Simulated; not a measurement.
# TaTi4: a trial structure relaxed, part 3 of 3

Aim: relax a trial structure of TaTi4 and see where it ends.

DFT PBE, scalar-relativistic, plane waves, PAW.

### 4 Spin check on a coarse mesh

Contents of input.yaml:

```yaml
crystal:
  lattice:
    - [4.5423228876, 0.0, 0.0]
    - [0.0, 4.5423228876, 0.0]
    - [0.0, 0.0, 4.5423228876]
  atoms:
    - { symbol: Ti, position: [0.5, 0.0, 0.0], spin: 1.0 }
    - { symbol: Ti, position: [0.0, 0.5, 0.0], spin: 1.0 }
    - { symbol: Ti, position: [0.0, 0.0, 0.5], spin: 1.0 }
    - { symbol: Ti, position: [0.0, 0.0, 0.0], spin: 1.0 }
    - { symbol: Ta, position: [0.5, 0.5, 0.5] }
basis:
  ecutwfc: 420
kpoints:
  mp_grid: { grid: [4, 4, 4] }
hamiltonian:
  xc: pbe
scf:
  occupations: { method: gaussian, width: 0.1 }
  lower_state_search: "off"
output:
  forces: true
  stress: true
  eigenvalues: true
  populations: true
magnetization:
  spin_polarized: true
```

Run with:

```sh
$ dft run input.yaml --threads 1 --pin off --max-ram 2560MiB --backend cpu --events-out ev --progress --plain --runs-dir out
```

What it wrote (excerpt; [...] marks lines left out):

```text
[...]
SCF converged after 18 iterations
Magnetization: -0.0000 μB (30.5000 up, 30.5000 down)
Absolute magnetization: 0.0000 μB (∫|ρ↑−ρ↓|, with the PAW one-centre terms)
Spin contamination: 0.0000 ħ² per cell (⟨S²⟩ above its minimum at these occupations)
[...]
        0.000000      -0.354520       0.000000
        0.000000       0.000000      -0.354520
  P = ⅓ Tr σ = -0.3545 GPa (-3.545 kbar)
--- Band table (eV; the first three rows and the last of 20) ---
[...]
--- Löwdin populations: 5 sites ---
  site symbol       q [e]    m [muB]
     0     Ti     11.7418     0.0000
     1     Ti     11.7418     0.0000
     2     Ti     11.7418     0.0000
     3     Ti     12.2180    -0.0000
     4     Ta     12.9892    -0.0000
  spilling = 0.009301 (of n_electrons = 61.000000)
```

Wall time 4.5 s (1 thread of Intel Xeon 6975P-C (Granite Rapids), shared host); peak memory 0.43 GiB.

Site by site:

```csv
atom,Löwdin electrons
Ti1,11.74
Ti2,11.74
Ti3,11.74
Ti4,12.22
Ta5,12.99
```

The Löwdin counts miss 0.57 of the 61 electrons, which the atomic orbitals do not span, so they are no charges.

The same cell is solved with trial moments on Ti. The largest site moment that stays is 0.00 μB and the cell's total 0.00 μB. The workflow keeps spin only above 0.25 μB on a site, so the next run goes without spin.

### 5 Full relaxation

The end of the coarse run is made exact in the group found at a tolerance of 0.06 Å and reduced to its primitive cell.

Contents of input.yaml:

```yaml
crystal:
  lattice:
    - [4.5423228876, 0.0, 0.0]
    - [0.0, 4.5423228876, 0.0]
    - [0.0, 0.0, 4.5423228876]
  atoms:
    - { symbol: Ti, position: [0.5, 0.0, 0.0] }
    - { symbol: Ti, position: [0.0, 0.5, 0.0] }
    - { symbol: Ti, position: [0.0, 0.0, 0.5] }
    - { symbol: Ti, position: [0.0, 0.0, 0.0] }
    - { symbol: Ta, position: [0.5, 0.5, 0.5] }
basis:
  ecutwfc: 420
kpoints:
  mp_grid: { grid: [8, 8, 8] }
hamiltonian:
  xc: pbe
scf:
  occupations: { method: gaussian, width: 0.1 }
output:
  forces: true
  stress: true
  eigenvalues: true
relax:
  adjacent_minimum: "off"
  f_tol: 0.01
  max_steps: 80
  cell: { stress_tol: 0.05 }
```

Run with:

```sh
$ dft run input.yaml --threads 1 --pin off --max-ram 2560MiB --backend cpu --events-out ev --progress --plain --runs-dir out
```

What it wrote:

```text
Warning: RAYON_NUM_THREADS=1 ignored (pool sized by the plan → 1); use --threads N
Engine: dft, x86_64-unknown-linux-gnu
Pseudopotentials: kind: paw
Pseudopotential: Ti, paw, valence charge 12, recommended cutoff 420 eV (normal), Ti.paw
Pseudopotential: Ta, paw, valence charge 13, recommended cutoff 420 eV (normal), Ta.paw
Functional definition: PBE
  parameter kappa = 0.804
  parameter beta = 0.06672455060314922
  exchange = pbe_x(kappa = kappa, mu = beta*pi^2/3)
  correlation = pbe_c(beta = beta)
Crystal: 5 atoms, lattice volume = 93.720 Å³
Basis set: ecut = 420 eV, 1839 PW (Γ), exchange–correlation on 64×64×64 points (8 copies of the dense FFT grid, shifted against one another)
Bands: 37, of which v1, the nominal top of the filled ones, is band 31 counted from 1 (30 counted from 0)
Symmetry: 48 space group operations
Space group: Pm-3m (ITA 221), of the structure as read, at distance tolerance 4.5e-5 Å
k-points: 35 of 512
Non-local potential: Ti, projectors of the file, l = 0: 3, l = 1: 2, l = 2: 3, l = 3: 1
Non-local potential: Ta, projectors of the file, l = 0: 3, l = 1: 2, l = 2: 2, l = 3: 1
PAW form: soft (Blöchl's): semilocal exchange-correlation on the pseudo side does not see the compensation charge
PAW one-centre angular grid: Ti, 590 points (default); XC on 64 Gauss nodes
PAW one-centre angular grid: Ta, 590 points (default); XC on 64 Gauss nodes
Initial density: superposition of atomic densities (neutral atoms: chi_scale 0, normalization atom), corrected by the library's trained network
Initial wavefunctions: pseudopotential atomic-orbital guess
Functional: x = pbe(κ = 0.804, μ = 0.2195149727645171), c = pbe(β = 0.06672455060314922)
SCF iter   1: F=—  HF=-19926.273064 eV  |F-HF|=—  |Δ(HF+E_count)|=         —  Δρ=9.92e-3  dr2=1.26e-1  ethr=1.77e-3  ⟨swp⟩=5.1  Hψ=5056  notcnv=0
preconditioner: auto → Kerker (q_TF=auto, 2.540 Å⁻¹)  [metal: Δε(μ)=0.015 eV  Ē_g=2.669 eV  σ=0.100 eV  W_gap=0.09  n_scr=26 (ndim 8)  ℏωp=17.6 eV  f_vac=0.000  D(μ)=6.88/eV (n_scr^D=80)]
SCF iter   2: F=—  HF=-19926.265813 eV  |F-HF|=—  |Δ(HF+E_count)|=   7.25e-3  Δρ=4.48e-3  dr2=1.62e-2  ethr=2.06e-4  ⟨swp⟩=1.7  Hψ=1671  notcnv=0  defer=6
SCF iter   3: F=—  HF=-19926.265684 eV  |F-HF|=—  |Δ(HF+E_count)|=   1.29e-4  Δρ=1.59e-3  dr2=1.61e-3  ethr=2.66e-5  ⟨swp⟩=2.0  Hψ=1527  notcnv=0  defer=6
SCF iter   4: F=—  HF=-19926.265668 eV  |F-HF|=—  |Δ(HF+E_count)|=   1.55e-5  Δρ=5.47e-4  dr2=2.43e-4  ethr=2.64e-6  ⟨swp⟩=2.0  Hψ=1605  notcnv=0  defer=6
SCF iter   5: F=—  HF=-19926.265685 eV  |F-HF|=—  |Δ(HF+E_count)|=   1.66e-5  Δρ=1.15e-4  dr2=2.19e-5  ethr=3.98e-7  ⟨swp⟩=2.2  Hψ=1517  notcnv=0  defer=6
SCF iter   6: F=—  HF=-19926.265493 eV  |F-HF|=—  |Δ(HF+E_count)|=   1.92e-4  Δρ=2.21e-5  dr2=6.16e-7  ethr=3.59e-8  ⟨swp⟩=2.0  Hψ=1558  notcnv=0  defer=8
SCF iter   7: F=-19926.265493 eV  HF=-19926.265493 eV  |F-HF|=2.70e-8  |Δ(HF+E_count)|=   1.05e-7  Δρ=7.10e-6  dr2=4.98e-8  ethr=1.64e-10  ⟨swp⟩=8.8  Hψ=5100  notcnv=0
SCF 1 converged in 7 iterations: F = -19926.265493 eV  dr2 = 4.98e-8
relax step   1: F+E_penalty+E_count = -19926.26549288 eV  Δ(F+E_penalty+E_count) = +0.000e0 eV  max|allowed force component| = 6.816e-29 eV/Å  Δτ_max = 0.0000 Å  P = -0.826 GPa  Ω = 93.720 Å³  (7 SCF iters, dr2 threshold 1.00e-7 eV, accepted)
Crystal: 5 atoms, lattice volume = 93.046 Å³
Initial density: handed on by an earlier stage of this run
Initial wavefunctions: those handed on with the density
iter 1 solved again at ethr=1.75e-5 eV; its pass at ethr=3.10e-3 eV (dr2=1.07e-2 eV) is discarded
SCF iter   1: F=—  HF=-19926.268772 eV  |F-HF|=—  |Δ(HF+E_count)|=         —  Δρ=1.79e-3  dr2=9.34e-3  ethr=1.75e-5  ⟨swp⟩=1.0  Hψ=5399  notcnv=0
preconditioner: auto → Kerker (q_TF=auto, 2.543 Å⁻¹)  [metal: Δε(μ)=0.024 eV  Ē_g=2.698 eV  σ=0.100 eV  W_gap=0.13  n_scr=26 (ndim 8)  ℏωp=17.6 eV  f_vac=0.000  D(μ)=7.08/eV (n_scr^D=80)]
SCF iter   2: F=—  HF=-19926.267988 eV  |F-HF|=—  |Δ(HF+E_count)|=   7.84e-4  Δρ=5.58e-4  dr2=1.10e-3  ethr=1.53e-5  ⟨swp⟩=2.0  Hψ=1495  notcnv=0
SCF iter   3: F=—  HF=-19926.267882 eV  |F-HF|=—  |Δ(HF+E_count)|=   1.06e-4  Δρ=1.58e-4  dr2=6.92e-5  ethr=1.80e-6  ⟨swp⟩=2.0  Hψ=1452  notcnv=0
SCF iter   4: F=—  HF=-19926.267673 eV  |F-HF|=—  |Δ(HF+E_count)|=   2.09e-4  Δρ=6.88e-5  dr2=4.11e-6  ethr=1.13e-7  ⟨swp⟩=2.0  Hψ=1594  notcnv=0
iter 5 did not close the SCF: its close was put off for the readings that it lacked (scf_convergence_deferred on its scf_iter line)
SCF iter   5: F=-19926.267672 eV  HF=-19926.267673 eV  |F-HF|=1.24e-7  |Δ(HF+E_count)|=   6.27e-7  Δρ=1.55e-5  dr2=2.59e-7  ethr=6.74e-9  ⟨swp⟩=2.0  Hψ=1664  notcnv=0
SCF iter   6: F=-19926.267672 eV  HF=-19926.267672 eV  |F-HF|=9.50e-9  |Δ(HF+E_count)|=   4.23e-8  Δρ=5.04e-6  dr2=2.90e-8  ethr=4.24e-10  ⟨swp⟩=2.9  Hψ=4931  notcnv=0
SCF 2 converged in 6 iterations: F = -19926.267672 eV  dr2 = 2.90e-8
relax step   2: F+E_penalty+E_count = -19926.26767246 eV  Δ(F+E_penalty+E_count) = -2.180e-3 eV  max|allowed force component| = 9.992e-30 eV/Å  Δτ_max = 0.0000 Å  P = -0.141 GPa  Ω = 93.046 Å³  energy of the carried Pulay correction = +1.354e-4 eV  (6 SCF iters, dr2 threshold 5.00e-7 eV, accepted)
Crystal: 5 atoms, lattice volume = 92.909 Å³
iter 1 solved again at ethr=7.43e-7 eV; its pass at ethr=3.10e-3 eV (dr2=4.53e-4 eV) is discarded
SCF iter   1: F=—  HF=-19926.268007 eV  |F-HF|=—  |Δ(HF+E_count)|=         —  Δρ=3.70e-4  dr2=3.96e-4  ethr=7.43e-7  ⟨swp⟩=1.0  Hψ=5226  notcnv=0
preconditioner: auto → Kerker (q_TF=auto, 2.544 Å⁻¹)  [metal: Δε(μ)=0.029 eV  Ē_g=2.699 eV  σ=0.100 eV  W_gap=0.16  n_scr=26 (ndim 8)  ℏωp=17.7 eV  f_vac=0.000  D(μ)=7.07/eV (n_scr^D=80)]
SCF iter   2: F=—  HF=-19926.267981 eV  |F-HF|=—  |Δ(HF+E_count)|=   2.62e-5  Δρ=1.15e-4  dr2=4.67e-5  ethr=6.49e-7  ⟨swp⟩=2.0  Hψ=1499  notcnv=0
SCF iter   3: F=—  HF=-19926.267760 eV  |F-HF|=—  |Δ(HF+E_count)|=   2.20e-4  Δρ=3.31e-5  dr2=3.04e-6  ethr=7.66e-8  ⟨swp⟩=2.0  Hψ=1454  notcnv=0
SCF iter   4: F=—  HF=-19926.267760 eV  |F-HF|=—  |Δ(HF+E_count)|=   3.45e-7  Δρ=1.44e-5  dr2=1.88e-7  ethr=4.99e-9  ⟨swp⟩=2.0  Hψ=1588  notcnv=0
iter 5 did not close the SCF: its close was put off for the readings that it lacked (scf_convergence_deferred on its scf_iter line)
SCF iter   5: F=-19926.267760 eV  HF=-19926.267760 eV  |F-HF|=5.37e-9  |Δ(HF+E_count)|=   3.10e-8  Δρ=3.25e-6  dr2=1.19e-8  ethr=3.08e-10  ⟨swp⟩=2.0  Hψ=1664  notcnv=0
SCF iter   6: F=-19926.267760 eV  HF=-19926.267760 eV  |F-HF|=4.15e-10  |Δ(HF+E_count)|=   1.96e-9  Δρ=1.06e-6  dr2=1.25e-9  ethr=1.95e-11  ⟨swp⟩=2.2  Hψ=4275  notcnv=0
SCF 3 converged in 6 iterations: F = -19926.267760 eV  dr2 = 1.25e-9
relax step   3: F+E_penalty+E_count = -19926.26775977 eV  Δ(F+E_penalty+E_count) = -8.731e-5 eV  max|allowed force component| = 1.118e-29 eV/Å  Δτ_max = 0.0000 Å  P = +0.002 GPa  Ω = 92.909 Å³  energy of the carried Pulay correction = +1.631e-4 eV  (6 SCF iters, dr2 threshold 4.96e-8 eV, accepted)
Initial wavefunctions: pseudopotential atomic-orbital guess (no wavefunctions were taken with the density)
iter 1 solved again at ethr=4.12e-7 eV; its pass at ethr=3.10e-3 eV (dr2=2.51e-4 eV) is discarded
SCF iter   1: F=—  HF=-19926.267808 eV  |F-HF|=—  |Δ(HF+E_count)|=         —  Δρ=1.00e-5  dr2=2.07e-8  ethr=4.12e-7  ⟨swp⟩=3.2  Hψ=8173  notcnv=0
eigensolver tolerance schedule: the retry pair's looser diagonalisation over-reported the residual by 12154.98 of it (diagonalisation noise at an unbounded share of the residual, at the tolerance the schedule requests for it); recorded, not acted on — ethr = c·dr2/N_el stays at c = 1.0e-1
SCF iter   2: F=—  HF=-19926.267602 eV  |F-HF|=—  |Δ(HF+E_count)|=   2.05e-4  Δρ=5.79e-6  dr2=7.54e-9  ethr=3.39e-11  ⟨swp⟩=3.5  Hψ=2808  notcnv=0
SCF iter   3: F=—  HF=-19926.267602 eV  |F-HF|=—  |Δ(HF+E_count)|=   2.87e-9  Δρ=2.41e-6  dr2=1.17e-9  ethr=1.24e-11  ⟨swp⟩=2.0  Hψ=1599  notcnv=0
SCF iter   4: F=—  HF=-19926.267602 eV  |F-HF|=—  |Δ(HF+E_count)|=  7.35e-10  Δρ=7.67e-7  dr2=2.84e-10  ethr=1.92e-12  ⟨swp⟩=2.0  Hψ=1635  notcnv=0
iter 5 did not close the SCF: its close was put off for the readings that it lacked (scf_convergence_deferred on its scf_iter line)
SCF iter   5: F=-19926.267602 eV  HF=-19926.267602 eV  |F-HF|=2.18e-11  |Δ(HF+E_count)|=  1.09e-11  Δρ=1.55e-7  dr2=2.63e-11  ethr=1.00e-12  ⟨swp⟩=2.0  Hψ=1559  notcnv=0
SCF iter   6: F=-19926.267602 eV  HF=-19926.267602 eV  |F-HF|=1.09e-11  |Δ(HF+E_count)|=    0.00e0  Δρ=5.65e-8  dr2=4.29e-12  ethr=1.00e-12  ⟨swp⟩=3.5  Hψ=4205  notcnv=0
SCF 4 converged in 6 iterations: F = -19926.267602 eV  dr2 = 4.29e-12
relax step   4: F+E_penalty+E_count = -19926.26760228 eV  Δ(F+E_penalty+E_count) = +1.575e-4 eV  max|allowed force component| = 1.375e-29 eV/Å  Δτ_max = 0.0000 Å  P = +0.003 GPa  Ω = 92.909 Å³  stress off target by 3.45e-3 GPa  SCF on the basis re-selected at this cell (its energy is not comparable with the rows above)  (6 SCF iters)
basis re-selected at this cell: Δ(F+E_penalty+E_count) = +1.575e-4 eV, ΔP = +0.001 GPa vs the last step (what re-selecting the basis moved, of the pressure what is left beyond the Pulay correction that the steps carried, after the strain that the cell walked since its last selection, with what the two solves' SCF thresholds leave and, on support functions, any second-order correction that the steps lacked; it is no measure of the basis error at this ecutwfc). This SCF's stress stands 3.45e-3 GPa from its target on what of the cell is left free (relax.cell.stress_tol is 5.00e-2 GPa) and its largest allowed force component is 1.38e-29 eV/Å (relax.f_tol is 1.00e-2 eV/Å): within both
SCF converged after 6 iterations
Free energy (F): -19926.267602 eV
Harris-Foulkes:  -19926.267602 eV  (|F-HF|=1.09e-11)
Internal energy: -19926.232261 eV  (E = F + TS)
E sigma→0 (E₀):  -19926.249932 eV
Entropy (-TS):   -0.035341 eV (-7.068 meV/atom)
Fermi energy:    13.331093 eV
--- Per-component energies (eV) ---
  E_band       = -803.293205
  E_kinetic    = 1465.572559
  E_local      = -4552.792309  (includes V_loc(G=0)·N_el)
  E_nonlocal   = 54.575949
  E_hartree    = 1863.542468
  E_xc         = -607.429328
  E_vxc        = -690.789174  (∫ρ·V_xc dr)
  E_paw        = -12593.194180  (= ΣΔE_a)
  E_vpaw       = -806.945784  (= ΣTr[D̂ρ^β])
  E_aug_tail   = 0.000638  (compensation charges beyond the density's cutoff)
  E_ewald      = -5556.508058
  E_smearing   = -0.035341  (= −TS)
  E_closure    = 0.000000  (closes the sum)
  Σ components = -19926.267602   (vs F -19926.267602, Δ=0.00e0)
--- Forces (eV/Å), atoms counted from 1 ---
  atom   1  Ti    -0.00000000    -0.00000000     0.00000000
  atom   2  Ti     0.00000000     0.00000000    -0.00000000
  atom   3  Ti     0.00000000    -0.00000000     0.00000000
  atom   4  Ti     0.00000000    -0.00000000    -0.00000000
  atom   5  Ta     0.00000000    -0.00000000    -0.00000000
  max |Σ_I F_I| component: 1.01e-29 eV/Å
--- Stress (GPa, compression-positive) ---
        0.003454       0.000000      -0.000000
        0.000000       0.003454      -0.000000
       -0.000000      -0.000000       0.003454
  P = ⅓ Tr σ = 0.0035 GPa (0.035 kbar)
--- Band table (eV; the first three rows and the last of 35) ---
  k-point 0: bands = ["-55.0504", "-43.4566", "-43.2623", "-43.2623", "-41.9048", "-21.4494", "-21.4494", "-21.4494", "-20.5520", "-20.5520", "-20.5520", "-19.5389", "-19.5389", "-19.5389", "-19.5267", "-19.5267", "-19.5267", "-17.6130", "-17.6130", "-17.6130", "7.2680", "10.4047", "10.4047", "10.4047", "10.9223", "10.9223", "11.8394", "11.8394", "12.0396", "13.3112", "13.3112", "13.3112", "14.9666", "14.9666", "14.9666", "16.0563", "16.0563"]
  k-point 1: bands = ["-55.0504", "-43.4489", "-43.2641", "-43.2623", "-41.9130", "-21.4488", "-21.4488", "-21.4488", "-20.5492", "-20.5492", "-20.4675", "-19.5403", "-19.5403", "-19.5393", "-19.5293", "-19.5286", "-19.5286", "-17.7155", "-17.6144", "-17.6144", "7.4106", "10.4534", "10.4994", "10.4994", "10.9432", "11.0131", "11.8433", "11.9374", "12.1197", "13.2163", "13.3485", "13.3485", "14.5742", "14.5742", "14.6733", "15.9400", "16.0276"]
  k-point 2: bands = ["-55.0504", "-43.4293", "-43.2693", "-43.2623", "-41.9329", "-21.4475", "-21.4471", "-21.4471", "-20.5422", "-20.5422", "-20.2318", "-19.5444", "-19.5444", "-19.5403", "-19.5379", "-19.5325", "-19.5325", "-17.9923", "-17.6178", "-17.6178", "7.8219", "10.5843", "10.7678", "10.7678", "10.7864", "11.2586", "11.8506", "12.0425", "12.6295", "12.9773", "13.3000", "13.3000", "14.1152", "14.1152", "14.2111", "15.5612", "15.7301"]
  k-point 34: bands = ["-55.0503", "-43.2797", "-43.2797", "-43.2797", "-42.0925", "-21.4552", "-21.4552", "-21.4552", "-19.7286", "-19.6271", "-19.6271", "-19.6271", "-19.6190", "-19.6190", "-19.4761", "-19.4761", "-19.4761", "-18.6126", "-18.6126", "-18.6126", "10.5069", "10.7406", "10.7406", "10.7406", "12.2401", "12.2401", "12.2401", "13.8160", "13.8160", "13.9296", "13.9296", "13.9296", "14.1395", "14.1395", "14.1395", "14.3467", "15.4134"]
--- Relaxed structure (3 steps of the walk, 3 accepted, 1 SCFs on fresh bases) ---
  F+E_penalty+E_count = -19926.26760228 eV   max|allowed force component| = 1.375e-29 eV/Å   (the final SCF, on the basis selected at the relaxed cell)
  cell:  # Å, volume = 92.9086 Å³
    - [4.529169671583438, 1.6049416203226966e-34, -5.7777898331617076e-34]
    - [1.6049416203226966e-34, 4.529169671583438, -1.6049416203226965e-35]
    - [-9.62964972193618e-34, -1.6049416203226965e-35, 4.529169671583438]
  atoms:
    - { symbol: Ti, position: [0.5, -4.522631536434832e-35, 2.1199835327052224e-36] }
    - { symbol: Ti, position: [5.653289420512333e-36, 0.5, 2.1199835327084324e-36] }
    - { symbol: Ti, position: [6.218618362595538e-35, 1.837319061676164e-35, 0.5] }
    - { symbol: Ti, position: [-2.2613157682163395e-35, 1.8373190616753608e-35, -1.4133223551378836e-36] }
    - { symbol: Ta, position: [0.5, 0.5, 0.5] }
```

Run time: 14 s. Hardware: 1 thread of Intel Xeon 6975P-C (Granite Rapids), shared host; peak memory 0.46 GiB.

Relaxation path:

```
step  energy from step 1 (eV/cell)  largest force component (eV/Å)  pressure (GPa)  volume (Å³)
   1                        0.0000                          0.0000           -0.83        93.72
   2                       -0.0022                          0.0000           -0.14        93.05
   3                       -0.0023                          0.0000            0.00        92.91
   4                       -0.0021                          0.0000            0.00        92.91
```

Step 1 is the start. Step 4 repeats the geometry before it on a plane-wave basis chosen anew for that cell, so its energy need not be comparable with the rows above.

|  | before | after | change |
| --- | --- | --- | --- |
| a (Å) | 4.542 | 4.529 | -0.3 % |
| b (Å) | 4.542 | 4.529 | -0.3 % |
| c (Å) | 4.542 | 4.529 | -0.3 % |
| volume (Å³/atom) | 18.74 | 18.58 | -0.9 % |
| shortest distance (Å) | 2.271 | 2.265 | -0.3 % |
| space group (0.01 Å) | Pm-3m | Pm-3m | same |

The run keeps the 48 symmetry operations of the start, so it could not have lowered the symmetry.

### 6 Results

This closing draws on all 3 parts. Changes of volume or cell count from the first structure of part 1.

| quantity | value |
| --- | --- |
| symmetry at the end (tolerance 0.05 Å) | space group Pm-3m (No. 221) |
| conventional cell | a = 4.529 Å, b = 4.529 Å, c = 4.529 Å, α = 90.00°, β = 90.00°, γ = 90.00° |
| volume | 18.58 Å³/atom |
| energy over the elements | +0.93 eV/atom |
| gap on the mesh | none (metal) |

What this shows: The space group Pm-3m (No. 221) is kept, and the volume per atom shrinks by 31.8 % from the first guess. With a positive formation energy it can't be a ground state. No finished test with a distortion of lower symmetry is shown, so the end may be a saddle point. The runs treat Ta without spin-orbit coupling. Other magnetic orders were not searched.
